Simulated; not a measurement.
Run this with the DFT code, driven from Python and show what comes out.

Script `hfn.py`:
```python
from collections import Counter
import warnings

import dft as az
import numpy as np


def rocksalt(a_site, b_site, a):
    return (
        az.Lattice.fcc(a)
        .space_group(225)
        .atom(a_site, (0, 0, 0))
        .atom(b_site, (0.5, 0.5, 0.5))
        .primitive()
    )

A_FIRST, A_LAST = 4.51, 4.36


def solve(name, crystal):
    calc = (
        crystal.calculation()
        .functional('PBE', dispersion='D3(BJ)')
        .basis(630)
        .scf(tolerance=1e-07)
        .kpoints(spacing=0.26)
        .occupations('cold', width=0.1)
        .band_table()
    )
    calc = calc.relax(force_tolerance=0.02, cell=True)
    return calc.run(threads=1, pin='off')


def volume_per_atom(outcome):
    return abs(np.linalg.det(outcome.lattice.cell_ang)) / len(outcome.lattice.sites)


def counts(outcome):
    return Counter(site.symbol for site in outcome.lattice.sites)


def main() -> None:
    warnings.simplefilter('ignore', az.DeckWarning)

    phases = {}
    for k in range(4 + 1):
        a = A_FIRST + (A_LAST - A_FIRST) * k / 4
        cell = rocksalt('Hf', 'N', a).conventional().resolved()
        sites = [site.position for site in cell.sites if site.symbol == 'Hf']
        for position in sites[:k]:
            cell = cell.substitution('Ta', at=position, replaces='Hf')
        phases[f'Hf{4 - k}Ta{k}'] = cell.resolved()

    done = {name: solve(name, crystal) for name, crystal in phases.items()}

    # x is the share of the second element on the mixed sites; both end members stand on this same lattice
    x = {name: counts(o)['Ta'] / (counts(o)['Hf'] + counts(o)['Ta']) for name, o in done.items()}
    first, last = min(x, key=x.get), max(x, key=x.get)
    energy = {name: o.report['energy_sigma0_ev'] / len(o.lattice.sites) for name, o in done.items()}
    volume = {name: volume_per_atom(o) for name, o in done.items()}
    rows = []
    for name in sorted(done, key=x.get):
        line = lambda table: (1 - x[name]) * table[first] + x[name] * table[last]
        rows.append((name, x[name], 1000 * (energy[name] - line(energy)), volume[name], 100 * (volume[name] / line(volume) - 1)))
    print('| cell | x(Ta) | E_mix (meV/atom) | V (A^3/atom) | excess V (%) |')
    print('| --- | --- | --- | --- | --- |')
    for row in rows:
        print(f'| {row[0]} | {row[1]:.3f} | {row[2]:+.1f} | {row[3]:.3f} | {row[4]:+.2f} |')
    # a fit of these few cells to Omega x(1 - x); small periodic cells, not a random solution
    shape = np.array([row[1] * (1 - row[1]) for row in rows])
    print('Omega =', round(float(shape @ [row[2] for row in rows] / (shape @ shape)), 1), 'meV/atom')


if __name__ == '__main__':
    main()
```

`python hfn.py` gives:
```text
| cell | x(Ta) | E_mix (meV/atom) | V (A^3/atom) | excess V (%) |
| --- | --- | --- | --- | --- |
| Hf4Ta0 | 0.000 | +0.0 | 11.520 | +0.00 |
| Hf3Ta1 | 0.250 | -9.4 | 11.241 | -0.31 |
| Hf2Ta2 | 0.500 | -9.5 | 10.992 | -0.38 |
| Hf1Ta3 | 0.750 | -5.5 | 10.763 | -0.25 |
| Hf0Ta4 | 1.000 | +0.0 | 10.548 | +0.00 |
Omega = -39.0 meV/atom
```

What to keep in mind:
- The settings weren't tested for convergence.
- Spin is left out of this run.
- Dispersion corrections can be off by several per cent in the lattices of metals, and by several GPa in the pressure at a fixed cell.
- For the metals among these phases the mesh is modest: differences between phases can be off by up to 40 meV an atom.
- The program warned that this SCF threshold is loose for forces or stresses.
- Spin-orbit coupling, which matters for elements this heavy, is left out.
- These are small ordered cells, with both end members on the same lattice, which need not be their own; they aren't random solutions. Differences under about 40 meV an atom lie within the error of mesh and functional.
- The cells are prototypes set up for this calculation and needn't exist.
- The script silences the warnings on its input, which a real study should read.
- It ran for 5.7 min on 1 thread of Arm Neoverse V1, with other jobs on the host, peak memory 0.68 GiB.
